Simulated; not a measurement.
# Sc: one candidate structure, part 2 of 2

Where does Sc go from the start given, omega type (P6/mmm, No. 191)?

DFT r2SCAN, scalar-relativistic, plane waves, PAW.

### 4 The relaxation

Input file input.yaml:

```yaml
crystal:
  lattice:
    - [5.1477158366, 0.0, 0.0]
    - [-2.5738579183, 4.458052686, 0.0]
    - [0.0, 0.0, 3.2169592268]
  atoms:
    - { symbol: Sc, position: [0.0, 0.0, 0.0] }
    - { symbol: Sc, position: [0.3333333333, 0.6666666667, 0.5] }
    - { symbol: Sc, position: [0.6666666667, 0.3333333333, 0.5] }
basis:
  ecutwfc: 500
kpoints:
  mp_grid: { grid: [12, 12, 14] }
hamiltonian:
  xc: r2scan
scf:
  occupations: { method: gaussian, width: 0.1 }
output:
  forces: true
  stress: true
  eigenvalues: true
relax:
  adjacent_minimum: "off"
  f_tol: 0.01
  max_steps: 80
  cell: { stress_tol: 0.05 }
```

What it wrote:

```text
Warning: RAYON_NUM_THREADS=1 ignored (pool sized by the plan → 1); use --threads N
Engine: dft, aarch64-unknown-linux-gnu
Pseudopotentials: kind: paw
Pseudopotential: Sc, paw, valence charge 11, recommended cutoff 500 eV (meta_gga), Sc.paw
Functional definition: r2SCAN
  parameter k0 = 0.174
  parameter k1 = 0.065
  parameter a1 = 4.9479
  exchange = r2scan_x(k0 = k0, k1 = k1, a1 = a1)
  correlation = r2scan_c
Crystal: 3 atoms, lattice volume = 73.825 Å³
Basis set: ecut = 500 eV, 1847 PW (Γ), exchange–correlation on 160×160×96 points (64 copies of the dense FFT grid, shifted against one another)
Bands: 21, of which v1, the nominal top of the filled ones, is band 17 counted from 1 (16 counted from 0)
Symmetry: 24 space group operations
Space group: P6/mmm (ITA 191), of the structure as read, at distance tolerance 4.2e-5 Å
k-points: 152 of 2016
Non-local potential: Sc, projectors of the file, l = 0: 3, l = 1: 2, l = 2: 3, l = 3: 1
PAW form: soft (Blöchl's): semilocal exchange-correlation on the pseudo side does not see the compensation charge
PAW frozen core: Sc, regenerated for the run's functional (the file was generated under x = pbe(κ = 0.804, μ = 0.2195149727645171), c = pbe(β = 0.06672455060314922))
PAW one-centre angular grid: Sc, 590 points (default); XC on 160 Gauss nodes
Initial density: superposition of atomic densities (neutral atoms: chi_scale 0, normalization atom), corrected by the library's trained network
Initial wavefunctions: pseudopotential atomic-orbital guess
Functional: x = r2scan, c = r2scan; τ floored in thin density (d = 2e-4 eV/Å³)
SCF iter   1: F=—  HF=-6421.549595 eV  |F-HF|=—  |Δ(HF+E_count)|=         —  Δρ=1.21e-2  dr2=1.23e-1  dr2_τ=8.97e-3  ethr=1.77e-3  ⟨swp⟩=3.9  Hψ=11846  notcnv=0
preconditioner: auto → none  [metal: Δε(μ)=0.002 eV  Ē_g=2.548 eV  σ=0.100 eV  W_gap=0.01  n_scr=8 (ndim 8)  ℏωp=13.0 eV  f_vac=0.000  D(μ)=5.57/eV (n_scr^D=56)  sad-step TF]
SCF iter   2: F=—  HF=-6421.600422 eV  |F-HF|=—  |Δ(HF+E_count)|=   5.08e-2  Δρ=5.49e-3  dr2=2.53e-2  dr2_τ=8.52e-4  ethr=3.73e-4  ⟨swp⟩=2.8  Hψ=7441  notcnv=0  defer=24
SCF iter   3: F=—  HF=-6421.600142 eV  |F-HF|=—  |Δ(HF+E_count)|=   2.80e-4  Δρ=3.68e-3  dr2=2.53e-2  dr2_τ=7.33e-4  ethr=7.66e-5  ⟨swp⟩=2.1  Hψ=6140  notcnv=0  defer=24
SCF iter   4: F=—  HF=-6421.598819 eV  |F-HF|=—  |Δ(HF+E_count)|=   1.32e-3  Δρ=2.83e-3  dr2=1.53e-2  dr2_τ=3.85e-4  ethr=7.66e-5  ⟨swp⟩=2.0  Hψ=4519  notcnv=0  defer=24
SCF iter   5: F=—  HF=-6421.597346 eV  |F-HF|=—  |Δ(HF+E_count)|=   1.47e-3  Δρ=1.20e-3  dr2=2.47e-3  dr2_τ=9.84e-6  ethr=4.65e-5  ⟨swp⟩=1.8  Hψ=3522  notcnv=0  defer=24
SCF iter   6: F=—  HF=-6421.597136 eV  |F-HF|=—  |Δ(HF+E_count)|=   2.10e-4  Δρ=2.69e-4  dr2=1.19e-4  dr2_τ=7.43e-7  ethr=7.47e-6  ⟨swp⟩=2.0  Hψ=3645  notcnv=0  defer=24
SCF iter   7: F=—  HF=-6421.597131 eV  |F-HF|=—  |Δ(HF+E_count)|=   5.31e-6  Δρ=3.66e-5  dr2=1.74e-6  dr2_τ=3.06e-8  ethr=3.60e-7  ⟨swp⟩=2.0  Hψ=3740  notcnv=0  defer=24
SCF iter   8: F=—  HF=-6421.597130 eV  |F-HF|=—  |Δ(HF+E_count)|=   6.58e-7  Δρ=3.46e-6  dr2=9.24e-9  dr2_τ=4.92e-10  ethr=3.03e-10  ⟨swp⟩=3.9  Hψ=12190  notcnv=0
SCF iter   9: F=-6421.597130 eV  HF=-6421.597130 eV  |F-HF|=1.69e-10  |Δ(HF+E_count)|=  8.39e-10  Δρ=6.92e-7  dr2=4.86e-10  dr2_τ=1.05e-11  ethr=2.80e-11  ⟨swp⟩=1.8  Hψ=9127  notcnv=0
SCF 1 converged in 9 iterations: F = -6421.597130 eV  dr2 = 4.86e-10
relax step   1: F+E_penalty+E_count = -6421.59713001 eV  Δ(F+E_penalty+E_count) = +0.000e0 eV  max|allowed force component| = 9.406e-17 eV/Å  Δτ_max = 0.0000 Å  P = +0.121 GPa  Ω = 73.825 Å³  (9 SCF iters, dr2 threshold 1.00e-7 eV, accepted)
Crystal: 3 atoms, lattice volume = 74.064 Å³
Initial density: handed on by an earlier stage of this run
Initial wavefunctions: those handed on with the density
iter 1 solved again at ethr=1.34e-7 eV; its pass at ethr=3.10e-3 eV (dr2=4.42e-5 eV) is discarded
SCF iter   1: F=—  HF=-6421.596287 eV  |F-HF|=—  |Δ(HF+E_count)|=         —  Δρ=2.14e-4  dr2=4.41e-5  dr2_τ=4.68e-4  ethr=1.34e-7  ⟨swp⟩=2.2  Hψ=18922  notcnv=0
preconditioner: auto → none  [metal: Δε(μ)=0.006 eV  Ē_g=2.475 eV  σ=0.100 eV  W_gap=0.04  n_scr=8 (ndim 8)  ℏωp=12.9 eV  f_vac=0.000  D(μ)=5.68/eV (n_scr^D=56)]
SCF iter   2: F=—  HF=-6421.597232 eV  |F-HF|=—  |Δ(HF+E_count)|=   9.45e-4  Δρ=3.36e-4  dr2=2.13e-4  dr2_τ=5.41e-6  ethr=1.34e-7  ⟨swp⟩=2.1  Hψ=5822  notcnv=0  recentre
SCF iter   3: F=—  HF=-6421.597204 eV  |F-HF|=—  |Δ(HF+E_count)|=   2.78e-5  Δρ=1.13e-4  dr2=9.24e-6  dr2_τ=3.08e-7  ethr=1.34e-7  ⟨swp⟩=2.0  Hψ=3976  notcnv=0
SCF iter   4: F=—  HF=-6421.597207 eV  |F-HF|=—  |Δ(HF+E_count)|=   3.07e-6  Δρ=5.69e-5  dr2=2.04e-6  dr2_τ=5.77e-8  ethr=2.80e-8  ⟨swp⟩=1.6  Hψ=3433  notcnv=0
SCF iter   5: F=-6421.597209 eV  HF=-6421.597209 eV  |F-HF|=6.03e-9  |Δ(HF+E_count)|=   1.57e-6  Δρ=8.20e-6  dr2=3.46e-8  dr2_τ=2.36e-9  ethr=9.09e-10  ⟨swp⟩=2.6  Hψ=11834  notcnv=0
SCF 2 converged in 5 iterations: F = -6421.597209 eV  dr2 = 3.46e-8
relax step   2: F+E_penalty+E_count = -6421.59720892 eV  Δ(F+E_penalty+E_count) = -7.890e-5 eV  max|allowed force component| = 8.018e-17 eV/Å  Δτ_max = 0.0000 Å  P = -0.074 GPa  Ω = 74.064 Å³  energy of the carried Pulay correction = -1.381e-4 eV  (5 SCF iters, dr2 threshold 3.00e-7 eV, accepted)
Crystal: 3 atoms, lattice volume = 73.977 Å³
iter 1 solved again at ethr=5.92e-9 eV; its pass at ethr=3.10e-3 eV (dr2=1.95e-6 eV) is discarded
SCF iter   1: F=—  HF=-6421.597212 eV  |F-HF|=—  |Δ(HF+E_count)|=         —  Δρ=4.45e-5  dr2=1.85e-6  dr2_τ=4.04e-5  ethr=5.92e-9  ⟨swp⟩=2.7  Hψ=19703  notcnv=0
preconditioner: auto → none  [metal: Δε(μ)=0.008 eV  Ē_g=2.476 eV  σ=0.100 eV  W_gap=0.05  n_scr=8 (ndim 8)  ℏωp=13.0 eV  f_vac=0.000  D(μ)=5.67/eV (n_scr^D=56)]
SCF iter   2: F=—  HF=-6421.597298 eV  |F-HF|=—  |Δ(HF+E_count)|=   8.64e-5  Δρ=7.03e-5  dr2=9.06e-6  dr2_τ=2.31e-7  ethr=5.60e-9  ⟨swp⟩=2.1  Hψ=5826  notcnv=0  recentre
SCF iter   3: F=—  HF=-6421.597297 eV  |F-HF|=—  |Δ(HF+E_count)|=   1.16e-6  Δρ=2.63e-5  dr2=5.12e-7  dr2_τ=1.67e-8  ethr=5.60e-9  ⟨swp⟩=2.0  Hψ=3977  notcnv=0
SCF iter   4: F=—  HF=-6421.597297 eV  |F-HF|=—  |Δ(HF+E_count)|=   1.87e-7  Δρ=1.11e-5  dr2=8.28e-8  dr2_τ=3.19e-9  ethr=1.55e-9  ⟨swp⟩=1.8  Hψ=3527  notcnv=0
SCF iter   5: F=-6421.597297 eV  HF=-6421.597297 eV  |F-HF|=2.12e-10  |Δ(HF+E_count)|=   5.87e-8  Δρ=1.43e-6  dr2=9.70e-10  dr2_τ=8.70e-11  ethr=1.60e-10  ⟨swp⟩=4.0  Hψ=9573  notcnv=0
SCF 3 converged in 5 iterations: F = -6421.597297 eV  dr2 = 9.70e-10
relax step   3: F+E_penalty+E_count = -6421.59729708 eV  Δ(F+E_penalty+E_count) = -8.816e-5 eV  max|allowed force component| = 3.701e-17 eV/Å  Δτ_max = 0.0000 Å  P = -0.005 GPa  Ω = 73.977 Å³  energy of the carried Pulay correction = -8.763e-5 eV  (5 SCF iters, dr2 threshold 5.29e-8 eV, accepted)
Initial wavefunctions: pseudopotential atomic-orbital guess (no wavefunctions were taken with the density)
iter 1 solved again at ethr=2.50e-9 eV; its pass at ethr=3.10e-3 eV (dr2=8.26e-7 eV) is discarded
SCF iter   1: F=—  HF=-6421.597384 eV  |F-HF|=—  |Δ(HF+E_count)|=         —  Δρ=8.85e-6  dr2=7.14e-9  dr2_τ=6.91e-8  ethr=2.50e-9  ⟨swp⟩=3.3  Hψ=21719  notcnv=0
SCF iter   2: F=—  HF=-6421.597384 eV  |F-HF|=—  |Δ(HF+E_count)|=   1.61e-8  Δρ=4.33e-6  dr2=1.92e-9  dr2_τ=3.08e-9  ethr=2.16e-11  ⟨swp⟩=2.3  Hψ=5275  notcnv=0
SCF iter   3: F=—  HF=-6421.597384 eV  |F-HF|=—  |Δ(HF+E_count)|=   5.52e-9  Δρ=2.64e-6  dr2=1.26e-8  dr2_τ=4.29e-10  ethr=5.82e-12  ⟨swp⟩=2.2  Hψ=5277  notcnv=0  recentre
SCF iter   4: F=—  HF=-6421.597384 eV  |F-HF|=—  |Δ(HF+E_count)|=   1.51e-9  Δρ=7.57e-7  dr2=2.59e-10  dr2_τ=9.75e-11  ethr=5.82e-12  ⟨swp⟩=2.4  Hψ=4552  notcnv=0
SCF iter   5: F=-6421.597384 eV  HF=-6421.597384 eV  |F-HF|=4.55e-12  |Δ(HF+E_count)|=  1.17e-10  Δρ=1.34e-7  dr2=3.12e-12  dr2_τ=2.74e-12  ethr=1.00e-12  ⟨swp⟩=3.7  Hψ=12866  notcnv=0
SCF 4 converged in 5 iterations: F = -6421.597384 eV  dr2 = 3.12e-12
relax step   4: F+E_penalty+E_count = -6421.59738375 eV  Δ(F+E_penalty+E_count) = -8.667e-5 eV  max|allowed force component| = 1.850e-17 eV/Å  Δτ_max = 0.0000 Å  P = -0.004 GPa  Ω = 73.977 Å³  stress off target by 6.67e-3 GPa  SCF on the basis re-selected at this cell (its energy is not comparable with the rows above)  (5 SCF iters)
basis re-selected at this cell: Δ(F+E_penalty+E_count) = -8.667e-5 eV, ΔP = +0.001 GPa vs the last step (what re-selecting the basis moved, of the pressure what is left beyond the Pulay correction that the steps carried, after the strain that the cell walked since its last selection, with what the two solves' SCF thresholds leave and, on support functions, any second-order correction that the steps lacked; it is no measure of the basis error at this ecutwfc). This SCF's stress stands 6.67e-3 GPa from its target on what of the cell is left free (relax.cell.stress_tol is 5.00e-2 GPa) and its largest allowed force component is 1.85e-17 eV/Å (relax.f_tol is 1.00e-2 eV/Å): within both
SCF converged after 5 iterations
Free energy (F): -6421.597384 eV
Harris-Foulkes:  -6421.597384 eV  (|F-HF|=4.55e-12)
Internal energy: -6421.569033 eV  (E = F + TS)
E sigma→0 (E₀):  -6421.583209 eV
Entropy (-TS):   -0.028350 eV (-9.450 meV/atom)
Fermi energy:    9.229178 eV
--- Per-component energies (eV) ---
  E_band       = -541.387200
  E_kinetic    = 780.190652
  E_local      = -2526.516434  (includes V_loc(G=0)·N_el)
  E_nonlocal   = 245.799624
  E_hartree    = 859.482582
  E_xc         = -299.694509
  E_vxc        = -423.500060  (∫ρ·V_xc dr)
  E_paw        = -2891.907864  (= ΣΔE_a)
  E_vpaw       = -364.215628  (= ΣTr[D̂ρ^β])
  E_aug_tail   = 0.000015  (compensation charges beyond the density's cutoff)
  E_vtau       = 27.889451  (kinetic-family band-sum trace: ∫τ·v_τ [+ j·A + Jᵃ·Aᵃ] dr)
  E_ewald      = -2588.207625
  E_core_change = -0.715476  (= ΣΔE_core)
  E_smearing   = -0.028350  (= −TS)
  E_closure    = -0.000000  (closes the sum)
  Σ components = -6421.597384   (vs F -6421.597384, Δ=0.00e0)
--- Forces (eV/Å), atoms counted from 1 ---
  atom   1  Sc    -0.00000000    -0.00000000     0.00000000
  atom   2  Sc     0.00000000     0.00000000     0.00000000
  atom   3  Sc     0.00000000    -0.00000000     0.00000000
  max |Σ_I F_I| component: 9.25e-18 eV/Å
--- Stress (GPa, compression-positive) ---
       -0.006666       0.000000       0.000000
        0.000000      -0.006666       0.000000
        0.000000       0.000000       0.000490
  P = ⅓ Tr σ = -0.0043 GPa (-0.043 kbar)
--- Band table (eV; the first three rows and the last of 152) ---
  k-point 0: bands = ["-42.3491", "-42.2577", "-42.2494", "-20.1176", "-20.1176", "-19.9700", "-19.9700", "-19.8712", "-19.7801", "-19.7289", "-19.7289", "-19.7116", "3.8174", "8.5586", "9.1066", "9.1066", "9.2093", "9.2093", "10.1128", "11.0971", "11.5050"]
  k-point 1: bands = ["-42.3475", "-42.2570", "-42.2484", "-20.1161", "-20.1161", "-19.9664", "-19.9664", "-19.8827", "-19.7910", "-19.7302", "-19.7302", "-19.7244", "3.9092", "8.6142", "9.0869", "9.0869", "9.1670", "9.1670", "10.2333", "11.1719", "11.4097"]
  k-point 2: bands = ["-42.3430", "-42.2550", "-42.2454", "-20.1117", "-20.1117", "-19.9561", "-19.9561", "-19.9148", "-19.8213", "-19.7599", "-19.7339", "-19.7339", "4.1798", "8.7534", "9.0318", "9.0318", "9.0479", "9.0479", "10.5877", "11.2886", "11.2886"]
  k-point 151: bands = ["-42.2719", "-42.2719", "-42.2445", "-20.1824", "-20.0761", "-20.0761", "-19.9306", "-19.9306", "-19.9098", "-19.8505", "-19.8505", "-19.7278", "7.6528", "8.5969", "8.5969", "8.6484", "8.6484", "8.9090", "10.7466", "10.7466", "10.9682"]
--- Relaxed structure (3 steps of the walk, 3 accepted, 1 SCFs on fresh bases) ---
  F+E_penalty+E_count = -6421.59738375 eV   max|allowed force component| = 1.850e-17 eV/Å   (the final SCF, on the basis selected at the relaxed cell)
  cell:  # Å, volume = 73.9771 Å³
    - [5.145289435043011, 0.0, 0.0]
    - [-2.5726447175215057, 4.45595136057093, 0.0]
    - [0.0, 0.0, 3.2266123128586064]
  atoms:
    - { symbol: Sc, position: [-3.4938612589879225e-35, -9.60025513902187e-36, 0.0] }
    - { symbol: Sc, position: [0.3333333333333333, 0.6666666666666666, 0.5] }
    - { symbol: Sc, position: [0.6666666666666666, 0.3333333333333333, 0.5] }
```

It took 2.3 min on 1 thread of an Arm CPU, shared host; peak memory 0.69 GiB.

Relaxation path:

```csv
step,E - E(step 1) (eV/cell),largest force component (eV/Å),pressure (GPa),volume (Å³)
1,0.0000,0.0000,0.12,73.83
2,-0.0001,0.0000,-0.07,74.06
3,-0.0002,0.0000,0.00,73.98
4,-0.0003,0.0000,0.00,73.98
```

Step 1 is the start. Step 4 repeats the geometry before it on a plane-wave basis chosen anew for that cell, so its energy need not be comparable with the rows above.

|  | before | after | change |
| --- | --- | --- | --- |
| a (Å) | 5.148 | 5.145 | 0.0 % |
| b (Å) | 5.148 | 5.145 | 0.0 % |
| c (Å) | 3.217 | 3.227 | +0.3 % |
| volume (Å³/atom) | 24.61 | 24.66 | +0.2 % |
| shortest distance (Å) | 2.972 | 2.971 | 0.0 % |
| space group (0.01 Å) | P6/mmm | P6/mmm | same |

The run keeps the 24 symmetry operations of the start, so it could not have lowered the symmetry.

### 5 Results

The summary covers parts 1 to 2. Changes of volume or cell count from the first structure of part 1.

```
       quantity                                                                       value
           cell  a = 5.145 Å, b = 5.145 Å, c = 3.227 Å, α = 90.00°, β = 90.00°, γ = 120.00°
    space group                                                            P6/mmm (No. 191)
         volume                                                               24.66 Å³/atom
gap on the mesh                                                                none (metal)
```

The space group stayed P6/mmm, and from the first guess the volume went from 29.06 to 24.66 Å³/atom.
